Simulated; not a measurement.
# Ba2HfTiO6: the cell at several levels of theory, part 2 of 3

The system is Ba2HfTiO6, tetragonal perovskite B host, a generated structure that needn't be the ground state.

Plane waves. The steps go on from the part before.

### Step 3. Relaxation with r2SCAN

The cell of step 2 is the starting point.

Input file input.yaml:

```yaml
crystal:
  lattice:
    - [4.1269562664, 0.0, 0.0]
    - [0.0, 8.1577168683, 0.0]
    - [0.0, 0.0, 4.1981649877]
  atoms:
    - { symbol: Ba, position: [0.5, 0.2583747875, 0.4153825113] }
    - { symbol: Hf, position: [0.0, 0.0, 0.9255312819] }
    - { symbol: O, position: [0.5, 0.0, 0.9303294091] }
    - { symbol: O, position: [0.0, 0.2601281307, 0.9402520076] }
    - { symbol: O, position: [0.0, 0.0, 0.4299668737] }
    - { symbol: Ba, position: [0.5, 0.7416252125, 0.4153825113] }
    - { symbol: Ti, position: [0.0, 0.5, 0.8908610088] }
    - { symbol: O, position: [0.5, 0.5, 0.9332139975] }
    - { symbol: O, position: [0.0, 0.7398718693, 0.9402520076] }
    - { symbol: O, position: [0.0, 0.5, 0.4588344113] }
kpoints:
  mp_grid: { grid: [6, 4, 6] }
hamiltonian:
  xc: r2scan
scf:
  occupations: { method: fermi_dirac, width: 0.02 }
relax:
  f_tol: 0.005
  cell: {}
```

On the command line:

```bash
dft run input.yaml --threads 4 --pin off --max-ram 6451MiB --backend cpu --events-out ev --progress --plain --runs-dir out
```

What it wrote:

```text
Warning: RAYON_NUM_THREADS=4 ignored (pool sized by the plan → 4); use --threads N
Engine: dft, x86_64-unknown-linux-gnu
Pseudopotentials: kind: paw
Pseudopotential: Ba, paw, valence charge 10, recommended cutoff 500 eV (meta_gga), Ba.paw
Pseudopotential: Hf, paw, valence charge 26, recommended cutoff 500 eV (meta_gga), Hf.paw
Pseudopotential: O, paw, valence charge 6, recommended cutoff 500 eV (meta_gga), O.paw
Pseudopotential: Ti, paw, valence charge 12, recommended cutoff 500 eV (meta_gga), Ti.paw
Functional definition: r2SCAN
  parameter k0 = 0.174
  parameter k1 = 0.065
  parameter a1 = 4.9479
  exchange = r2scan_x(k0 = k0, k1 = k1, a1 = a1)
  correlation = r2scan_c
Crystal: 10 atoms, lattice volume = 141.338 Å³
Basis set: ecut = 500 eV, 3617 PW (Γ), exchange–correlation on 128×240×128 points (64 copies of the dense FFT grid, shifted against one another)
Bands: 57, of which v1, the nominal top of the filled ones, is band 47 counted from 1 (46 counted from 0)
Symmetry: 4 space group operations
Space group: Pmm2 (ITA 25), of the structure as read, at distance tolerance 5.2e-5 Å
k-points: 48 of 144 (time reversal used)
Non-local potential: Ba, projectors of the file, l = 0: 3, l = 1: 2, l = 2: 2, l = 3: 2
Non-local potential: Hf, projectors of the file, l = 0: 3, l = 1: 2, l = 2: 2, l = 3: 3
Non-local potential: O, projectors of the file, l = 0: 2, l = 1: 2, l = 2: 1
Non-local potential: Ti, projectors of the file, l = 0: 3, l = 1: 2, l = 2: 3, l = 3: 1
PAW form: soft (Blöchl's): semilocal exchange-correlation on the pseudo side does not see the compensation charge
PAW frozen core: Ba, regenerated for the run's functional (the file was generated under x = pbe(κ = 0.804, μ = 0.2195149727645171), c = pbe(β = 0.06672455060314922))
PAW frozen core: Hf, regenerated for the run's functional (the file was generated under x = pbe(κ = 0.804, μ = 0.2195149727645171), c = pbe(β = 0.06672455060314922))
PAW frozen core: O, regenerated for the run's functional (the file was generated under x = pbe(κ = 0.804, μ = 0.2195149727645171), c = pbe(β = 0.06672455060314922))
PAW frozen core: Ti, regenerated for the run's functional (the file was generated under x = pbe(κ = 0.804, μ = 0.2195149727645171), c = pbe(β = 0.06672455060314922))
PAW one-centre angular grid: Ba, 302 points (default); XC on 160 Gauss nodes
PAW one-centre angular grid: Hf, 974 points (default); XC on 160 Gauss nodes
PAW one-centre angular grid: O, 302 points (default); XC on 160 Gauss nodes
PAW one-centre angular grid: Ti, 590 points (default); XC on 160 Gauss nodes
Initial density: superposition of atomic densities (neutral atoms: chi_scale 0, normalization atom), corrected by the library's trained network
Initial wavefunctions: pseudopotential atomic-orbital guess
Functional: x = r2scan, c = r2scan; τ floored in thin density (d = 2e-4 eV/Å³)
SCF iter   1: F=—  HF=-33597.289135 eV  |F-HF|=—  |Δ(HF+E_count)|=         —  Δρ=1.64e-2  dr2=4.99e-1  dr2_τ=4.68e-1  ethr=1.77e-3  ⟨swp⟩=7.1  Hψ=10760  notcnv=0  defer=4
preconditioner: auto → Resta (q_TF=auto, 2.549 Å⁻¹)  ε∞=4.8  [insulator: Δε(μ)=3.304 eV  Ē_g=14.220 eV  σ=0.020 eV  W_gap=1.00  n_scr=38 (ndim 8)  ℏωp=27.6 eV  f_vac=0.003  D(μ)=0.00/eV (n_scr^D=0)  ε∞_Penn≈4.8]
SCF iter   2: F=—  HF=-33597.474862 eV  |F-HF|=—  |Δ(HF+E_count)|=   1.86e-1  Δρ=8.53e-3  dr2=6.93e-2  dr2_τ=2.42e-2  ethr=5.30e-4  ⟨swp⟩=3.0  Hψ=5846  notcnv=0  defer=230
SCF iter   3: F=—  HF=-33597.465857 eV  |F-HF|=—  |Δ(HF+E_count)|=   9.01e-3  Δρ=3.40e-3  dr2=1.20e-2  dr2_τ=1.10e-3  ethr=7.37e-5  ⟨swp⟩=3.0  Hψ=4682  notcnv=0  defer=134
automatic band count: iteration 3 solves 55 bands in place of 57: the levels show a gap, and the empty bands left out lie too high to hold charge; the band table lists the bands solved (type scf.n_extra_bands for more)
SCF iter   4: F=—  HF=-33597.464226 eV  |F-HF|=—  |Δ(HF+E_count)|=   1.63e-3  Δρ=1.48e-3  dr2=2.25e-3  dr2_τ=4.01e-4  ethr=1.28e-5  ⟨swp⟩=2.0  Hψ=4294  notcnv=0  defer=134
SCF iter   5: F=—  HF=-33597.463822 eV  |F-HF|=—  |Δ(HF+E_count)|=   4.04e-4  Δρ=3.35e-4  dr2=1.10e-4  dr2_τ=1.80e-5  ethr=2.39e-6  ⟨swp⟩=2.0  Hψ=4490  notcnv=0  defer=134
SCF iter   6: F=—  HF=-33597.463831 eV  |F-HF|=—  |Δ(HF+E_count)|=   9.23e-6  Δρ=1.33e-4  dr2=1.55e-5  dr2_τ=2.62e-6  ethr=1.17e-7  ⟨swp⟩=2.0  Hψ=4723  notcnv=0  defer=134
SCF iter   7: F=—  HF=-33597.463845 eV  |F-HF|=—  |Δ(HF+E_count)|=   1.44e-5  Δρ=5.33e-5  dr2=4.25e-6  dr2_τ=3.13e-7  ethr=1.65e-8  ⟨swp⟩=2.0  Hψ=4603  notcnv=0  defer=134
SCF iter   8: F=—  HF=-33597.463846 eV  |F-HF|=—  |Δ(HF+E_count)|=   1.06e-7  Δρ=2.30e-5  dr2=6.68e-7  dr2_τ=8.75e-8  ethr=4.52e-9  ⟨swp⟩=2.0  Hψ=4282  notcnv=0  defer=134
SCF iter   9: F=—  HF=-33597.463846 eV  |F-HF|=—  |Δ(HF+E_count)|=   4.91e-8  Δρ=1.09e-5  dr2=1.85e-7  dr2_τ=8.88e-9  ethr=7.11e-10  ⟨swp⟩=2.0  Hψ=4121  notcnv=0  defer=134
SCF iter  10: F=-33597.463845 eV  HF=-33597.463845 eV  |F-HF|=5.50e-9  |Δ(HF+E_count)|=   2.31e-8  Δρ=2.41e-6  dr2=7.76e-9  dr2_τ=1.03e-9  ethr=1.06e-10  ⟨swp⟩=4.3  Hψ=9579  notcnv=0
SCF 1 converged in 10 iterations: F = -33597.463845 eV  dr2 = 7.76e-9
relax step   1: F+E_penalty+E_count = -33597.46384549 eV  Δ(F+E_penalty+E_count) = +0.000e0 eV  max|allowed force component| = 1.479e-1 eV/Å  Δτ_max = 0.0000 Å  P = -3.317 GPa  Ω = 141.338 Å³  (10 SCF iters, dr2 threshold 1.00e-7 eV, accepted)
Crystal: 10 atoms, lattice volume = 137.008 Å³
Basis set: ecut = 500 eV, 3489 PW (Γ), exchange–correlation on 128×240×128 points (64 copies of the dense FFT grid, shifted against one another)
Initial density: handed on by an earlier stage of this run
Initial wavefunctions: those handed on with the density
iter 1 solved again at ethr=4.40e-5 eV; its pass at ethr=3.10e-3 eV (dr2=4.13e-2 eV) is discarded
SCF iter   1: F=—  HF=-33597.433890 eV  |F-HF|=—  |Δ(HF+E_count)|=         —  Δρ=3.79e-3  dr2=4.22e-2  dr2_τ=8.65e-2  ethr=4.40e-5  ⟨swp⟩=2.3  Hψ=13356  notcnv=0
automatic band count: iteration 1 solves 54 bands in place of 57: the levels show a gap, and the empty bands left out lie too high to hold charge; the band table lists the bands solved (type scf.n_extra_bands for more)
preconditioner: auto → Resta (q_TF=auto, 2.562 Å⁻¹)  ε∞=5.3  [insulator: Δε(μ)=2.960 eV  Ē_g=13.490 eV  σ=0.020 eV  W_gap=1.00  n_scr=38 (ndim 8)  ℏωp=28.0 eV  f_vac=0.001  D(μ)=0.00/eV (n_scr^D=0)  ε∞_Penn≈5.3]
SCF iter   2: F=—  HF=-33597.487429 eV  |F-HF|=—  |Δ(HF+E_count)|=   5.35e-2  Δρ=1.68e-3  dr2=8.00e-3  dr2_τ=4.13e-4  ethr=4.40e-5  ⟨swp⟩=3.4  Hψ=5244  notcnv=0  defer=2
SCF iter   3: F=—  HF=-33597.486018 eV  |F-HF|=—  |Δ(HF+E_count)|=   1.41e-3  Δρ=1.01e-3  dr2=2.01e-3  dr2_τ=1.76e-4  ethr=8.51e-6  ⟨swp⟩=3.1  Hψ=4473  notcnv=0  defer=2
SCF iter   4: F=—  HF=-33597.485600 eV  |F-HF|=—  |Δ(HF+E_count)|=   4.18e-4  Δρ=3.24e-4  dr2=1.98e-4  dr2_τ=2.28e-5  ethr=2.14e-6  ⟨swp⟩=2.3  Hψ=4556  notcnv=0  defer=2
SCF iter   5: F=—  HF=-33597.485585 eV  |F-HF|=—  |Δ(HF+E_count)|=   1.47e-5  Δρ=1.74e-4  dr2=3.93e-5  dr2_τ=4.74e-6  ethr=2.11e-7  ⟨swp⟩=2.0  Hψ=4847  notcnv=0  defer=2
SCF iter   6: F=—  HF=-33597.485587 eV  |F-HF|=—  |Δ(HF+E_count)|=   2.30e-6  Δρ=8.79e-5  dr2=9.56e-6  dr2_τ=1.75e-6  ethr=4.18e-8  ⟨swp⟩=2.0  Hψ=4307  notcnv=0  defer=2
SCF iter   7: F=-33597.485583 eV  HF=-33597.485584 eV  |F-HF|=1.94e-7  |Δ(HF+E_count)|=   3.75e-6  Δρ=2.05e-5  dr2=5.99e-7  dr2_τ=4.81e-8  ethr=1.06e-9  ⟨swp⟩=3.0  Hψ=12098  notcnv=0
SCF 2 converged in 7 iterations: F = -33597.485583 eV  dr2 = 5.99e-7
relax step   2: F+E_penalty+E_count = -33597.48558349 eV  Δ(F+E_penalty+E_count) = -2.174e-2 eV  max|allowed force component| = 2.685e-1 eV/Å  Δτ_max = 0.0266 Å  P = +1.561 GPa  Ω = 137.008 Å³  energy of the carried Pulay correction = +1.485e-3 eV  (7 SCF iters, dr2 threshold 1.00e-6 eV, accepted)
Crystal: 10 atoms, lattice volume = 138.076 Å³
Basis set: ecut = 500 eV, 3525 PW (Γ), exchange–correlation on 128×240×128 points (64 copies of the dense FFT grid, shifted against one another)
iter 1 solved again at ethr=4.16e-5 eV; its pass at ethr=3.10e-3 eV (dr2=3.91e-2 eV) is discarded
SCF iter   1: F=—  HF=-33597.464790 eV  |F-HF|=—  |Δ(HF+E_count)|=         —  Δρ=3.40e-3  dr2=3.87e-2  dr2_τ=4.63e-2  ethr=4.16e-5  ⟨swp⟩=2.6  Hψ=12121  notcnv=0
automatic band count: iteration 1 solves 54 bands in place of 57: the levels show a gap, and the empty bands left out lie too high to hold charge; the band table lists the bands solved (type scf.n_extra_bands for more)
preconditioner: auto → Resta (q_TF=auto, 2.559 Å⁻¹)  ε∞=5.4  [insulator: Δε(μ)=2.649 eV  Ē_g=13.292 eV  σ=0.020 eV  W_gap=1.00  n_scr=38 (ndim 8)  ℏωp=27.9 eV  f_vac=0.003  D(μ)=0.00/eV (n_scr^D=0)  ε∞_Penn≈5.4]
SCF iter   2: F=—  HF=-33597.490227 eV  |F-HF|=—  |Δ(HF+E_count)|=   2.54e-2  Δρ=1.54e-3  dr2=7.99e-3  dr2_τ=3.16e-4  ethr=4.12e-5  ⟨swp⟩=3.2  Hψ=4611  notcnv=0  defer=2
SCF iter   3: F=—  HF=-33597.488497 eV  |F-HF|=—  |Δ(HF+E_count)|=   1.73e-3  Δρ=6.85e-4  dr2=1.26e-3  dr2_τ=1.32e-4  ethr=8.50e-6  ⟨swp⟩=2.9  Hψ=4471  notcnv=0  defer=2
SCF iter   4: F=—  HF=-33597.488324 eV  |F-HF|=—  |Δ(HF+E_count)|=   1.73e-4  Δρ=2.48e-4  dr2=1.27e-4  dr2_τ=8.38e-6  ethr=1.34e-6  ⟨swp⟩=2.0  Hψ=4101  notcnv=0  defer=2
SCF iter   5: F=—  HF=-33597.488325 eV  |F-HF|=—  |Δ(HF+E_count)|=   4.30e-7  Δρ=1.33e-4  dr2=2.41e-5  dr2_τ=2.62e-6  ethr=1.35e-7  ⟨swp⟩=2.0  Hψ=4163  notcnv=0  defer=2
SCF iter   6: F=—  HF=-33597.488323 eV  |F-HF|=—  |Δ(HF+E_count)|=   2.01e-6  Δρ=7.65e-5  dr2=7.23e-6  dr2_τ=8.99e-7  ethr=2.56e-8  ⟨swp⟩=2.0  Hψ=4621  notcnv=0  defer=2
SCF iter   7: F=-33597.488322 eV  HF=-33597.488322 eV  |F-HF|=1.04e-7  |Δ(HF+E_count)|=   3.45e-7  Δρ=2.31e-5  dr2=6.18e-7  dr2_τ=1.06e-7  ethr=1.06e-9  ⟨swp⟩=3.0  Hψ=11313  notcnv=0
SCF 3 converged in 7 iterations: F = -33597.488322 eV  dr2 = 6.18e-7
relax step   3: F+E_penalty+E_count = -33597.48832230 eV  Δ(F+E_penalty+E_count) = -2.739e-3 eV  max|allowed force component| = 2.962e-1 eV/Å  Δτ_max = 0.0436 Å  P = +0.451 GPa  Ω = 138.076 Å³  energy of the carried Pulay correction = +1.114e-3 eV  (7 SCF iters, dr2 threshold 1.00e-6 eV, accepted)
[... 11 lines left out ...]
relax step   4: F+E_penalty+E_count = -33597.49656486 eV  Δ(F+E_penalty+E_count) = -8.243e-3 eV  max|allowed force component| = 6.619e-2 eV/Å  Δτ_max = 0.0242 Å  P = -0.054 GPa  Ω = 138.400 Å³  energy of the carried Pulay correction = +1.003e-3 eV  (6 SCF iters, dr2 threshold 1.00e-6 eV, accepted)
[... 12 lines left out ...]
relax step   5: F+E_penalty+E_count = -33597.49697840 eV  Δ(F+E_penalty+E_count) = -4.135e-4 eV  max|allowed force component| = 4.059e-2 eV/Å  Δτ_max = 0.0086 Å  P = -0.043 GPa  Ω = 138.236 Å³  energy of the carried Pulay correction = +1.059e-3 eV  (7 SCF iters, dr2 threshold 2.74e-7 eV, accepted)
[... 11 lines left out ...]
relax step   6: F+E_penalty+E_count = -33597.49719765 eV  Δ(F+E_penalty+E_count) = -2.193e-4 eV  max|allowed force component| = 4.529e-3 eV/Å  Δτ_max = 0.0028 Å  P = +0.001 GPa  Ω = 138.252 Å³  energy of the carried Pulay correction = +1.054e-3 eV  (6 SCF iters, dr2 threshold 1.03e-7 eV, accepted)
Basis set: ecut = 500 eV, 3525 PW (Γ), exchange–correlation on 120×240×128 points (64 copies of the dense FFT grid, shifted against one another)
Initial wavefunctions: pseudopotential atomic-orbital guess (no wavefunctions were taken with the density)
iter 1 solved again at ethr=5.59e-8 eV; its pass at ethr=3.10e-3 eV (dr2=5.26e-5 eV) is discarded
SCF iter   1: F=—  HF=-33597.496107 eV  |F-HF|=—  |Δ(HF+E_count)|=         —  Δρ=5.48e-5  dr2=4.18e-7  dr2_τ=1.87e-6  ethr=5.59e-8  ⟨swp⟩=3.4  Hψ=19063  notcnv=0
preconditioner: auto → Resta (q_TF=auto, 2.558 Å⁻¹)  ε∞=5.0  [insulator: Δε(μ)=2.838 eV  Ē_g=13.974 eV  σ=0.020 eV  W_gap=1.00  n_scr=38 (ndim 8)  ℏωp=27.9 eV  f_vac=0.002  D(μ)=0.00/eV (n_scr^D=0)  ε∞_Penn≈5.0]
SCF iter   2: F=—  HF=-33597.496108 eV  |F-HF|=—  |Δ(HF+E_count)|=   1.48e-6  Δρ=2.87e-5  dr2=1.21e-7  dr2_τ=1.40e-7  ethr=4.45e-10  ⟨swp⟩=2.0  Hψ=4982  notcnv=0
SCF iter   3: F=—  HF=-33597.496109 eV  |F-HF|=—  |Δ(HF+E_count)|=   2.35e-7  Δρ=6.77e-6  dr2=3.53e-8  dr2_τ=9.00e-9  ethr=1.29e-10  ⟨swp⟩=2.0  Hψ=4896  notcnv=0
SCF iter   4: F=—  HF=-33597.496109 eV  |F-HF|=—  |Δ(HF+E_count)|=   2.58e-9  Δρ=9.65e-7  dr2=1.45e-9  dr2_τ=1.75e-10  ethr=3.75e-11  ⟨swp⟩=2.0  Hψ=4342  notcnv=0
SCF iter   5: F=—  HF=-33597.496109 eV  |F-HF|=—  |Δ(HF+E_count)|=  7.28e-11  Δρ=4.36e-7  dr2=2.39e-10  dr2_τ=2.11e-11  ethr=1.54e-12  ⟨swp⟩=2.4  Hψ=4006  notcnv=0
SCF iter   6: F=-33597.496109 eV  HF=-33597.496109 eV  |F-HF|=5.82e-11  |Δ(HF+E_count)|=  1.02e-10  Δρ=2.75e-7  dr2=9.78e-11  dr2_τ=1.41e-11  ethr=1.00e-12  ⟨swp⟩=4.8  Hψ=10043  notcnv=0
SCF 7 converged in 6 iterations: F = -33597.496109 eV  dr2 = 9.78e-11
relax step   7: F+E_penalty+E_count = -33597.49610870 eV  Δ(F+E_penalty+E_count) = +1.089e-3 eV  max|allowed force component| = 4.893e-3 eV/Å  Δτ_max = 0.0000 Å  P = +0.007 GPa  Ω = 138.252 Å³  stress off target by 1.90e-2 GPa  SCF on the basis re-selected at this cell (its energy is not comparable with the rows above)  (6 SCF iters)
basis re-selected at this cell: Δ(F+E_penalty+E_count) = +1.089e-3 eV, ΔP = +0.006 GPa vs the last step (what re-selecting the basis moved, of the pressure what is left beyond the Pulay correction that the steps carried, after the strain that the cell walked since its last selection, with what the two solves' SCF thresholds leave and, on support functions, any second-order correction that the steps lacked; it is no measure of the basis error at this ecutwfc). The dense FFT grid was sized anew with the basis: this SCF ran on 30×60×32 points, the steps before it on 32×60×32, so part of this shift can come from that change (see relax.cell in the input reference). This SCF's stress stands 1.90e-2 GPa from its target on what of the cell is left free (relax.cell.stress_tol is 5.00e-2 GPa) and its largest allowed force component is 4.89e-3 eV/Å (relax.f_tol is 5.00e-3 eV/Å): within both
SCF converged after 6 iterations
Free energy (F): -33597.496109 eV
Harris-Foulkes:  -33597.496109 eV  (|F-HF|=5.82e-11)
Internal energy: -33597.496109 eV  (E = F + TS)
E sigma→0 (E₀):  -33597.496109 eV
Fermi energy:    12.032439 eV
--- Per-component energies (eV) ---
  E_band       = -272.766591
  E_kinetic    = 2095.763271
  E_local      = -10587.911028  (includes V_loc(G=0)·N_el)
  E_nonlocal   = -849.098105
  E_hartree    = 4701.148318
  E_xc         = -1139.368635
  E_vxc        = -1366.613924  (∫ρ·V_xc dr)
  E_paw        = -19469.157008  (= ΣΔE_a)
  E_vpaw       = 953.920491  (= ΣTr[D̂ρ^β])
  E_aug_tail   = 0.006188  (compensation charges beyond the density's cutoff)
  E_vtau       = 78.869794  (kinetic-family band-sum trace: ∫τ·v_τ [+ j·A + Jᵃ·Aᵃ] dr)
  E_ewald      = -8348.896362
  E_core_change = 0.017251  (= ΣΔE_core)
  E_smearing   = -0.000000  (= −TS)
  E_closure    = -0.000000  (closes the sum)
  Σ components = -33597.496109   (vs F -33597.496109, Δ=0.00e0)
--- Forces (eV/Å), atoms counted from 1 ---
  atom   1  Ba    -0.00000000     0.00062141    -0.00027566
  atom   2  Hf     0.00000000     0.00000000    -0.00380440
  atom   3  O     -0.00000000     0.00000000     0.00332061
  atom   4  O     -0.00000000     0.00338677     0.00052870
  atom   5  O     -0.00000000     0.00000000    -0.00218131
  atom   6  Ba    -0.00000000    -0.00062141    -0.00027566
  atom   7  Ti     0.00000000     0.00000000     0.00490251
  atom   8  O     -0.00000000     0.00000000    -0.00186048
  atom   9  O     -0.00000000    -0.00338677     0.00052870
  atom  10  O      0.00000000     0.00000000    -0.00078558
  max |Σ_I F_I| component: 9.74e-5 eV/Å
--- Stress (GPa, compression-positive) ---
        0.010183       0.000000       0.000000
        0.000000      -0.008092       0.000000
        0.000000       0.000000       0.018997
  P = ⅓ Tr σ = 0.0070 GPa (0.070 kbar)
--- Relaxed structure (6 steps of the walk, 6 accepted, 1 SCFs on fresh bases) ---
  F+E_penalty+E_count = -33597.49610870 eV   max|allowed force component| = 4.893e-3 eV/Å   (the final SCF, on the basis selected at the relaxed cell)
  cell:  # Å, volume = 138.2518 Å³
    - [4.0993166214484305, -1.5258705344626174e-34, -1.123151222717998e-17]
    - [-3.0161743896273124e-34, 8.111642829745447, -9.048523168881936e-34]
    - [-1.1425306775107299e-17, -4.656596174060233e-34, 4.157674865492844]
  atoms:
    - { symbol: Ba, position: [0.49999999999999994, 0.2581258256968746, 0.41837806367456387] }
    - { symbol: Hf, position: [1.685723394295829e-19, -2.1264815928066267e-20, 0.9265263554659805] }
    - { symbol: O, position: [0.49999999999999994, -2.1264815928066267e-20, 0.9285469801624947] }
    - { symbol: O, position: [-3.1860105560890666e-19, 0.2600400674966431, 0.9383713224911457] }
    - { symbol: O, position: [-9.952844414754154e-20, -2.1264815928066267e-20, 0.42937936258062226] }
    - { symbol: Ba, position: [0.49999999999999994, 0.7418741743031254, 0.41837806367456387] }
    - { symbol: Ti, position: [4.03379628993431e-19, 0.49999999999999994, 0.8932421373245529] }
    - { symbol: O, position: [0.49999999999999994, 0.49999999999999994, 0.9323602231011083] }
    - { symbol: O, position: [-3.1860105560890666e-19, 0.7399599325033569, 0.9383713224911457] }
    - { symbol: O, position: [-4.0356489944340955e-19, 0.49999999999999994, 0.45645218913382124] }
```

Wall time 1.7 min (4 threads of AMD EPYC 7R43 (Zen 3), shared host); peak memory 0.99 GiB.

Ionic steps:

```tsv
step	energy change (meV/atom)	largest force (eV/Å)	pressure (GPa)	volume (Å³/atom)
1	0.0	0.1479	-3.32	14.134
2	-2.2	0.2685	1.56	13.701
3	-2.4	0.2962	0.45	13.808
4	-3.3	0.0662	-0.05	13.840
5	-3.3	0.0406	-0.04	13.824
6	-3.3	0.0045	0.00	13.825
7	-3.2	0.0049	0.01	13.825
```

Step 7 solves the same cell on a plane-wave basis chosen anew, so the energy can jump there without a move.

The table lists every geometry solved, with passes on a fresh basis, whose energies don't compare exactly with the rows above.

|  | before | after | change |
| --- | --- | --- | --- |
| a (Å) | 4.127 | 4.099 | -0.67 % |
| b (Å) | 8.158 | 8.112 | -0.56 % |
| c (Å) | 4.198 | 4.158 | -0.96 % |
| volume (Å³/atom) | 14.134 | 13.825 | -2.18 % |
| shortest distance (Å) | 1.814 | 1.816 | +0.13 % |
| space group | Pmm2 | Pmm2 | same |

[end of part 2 of 3]
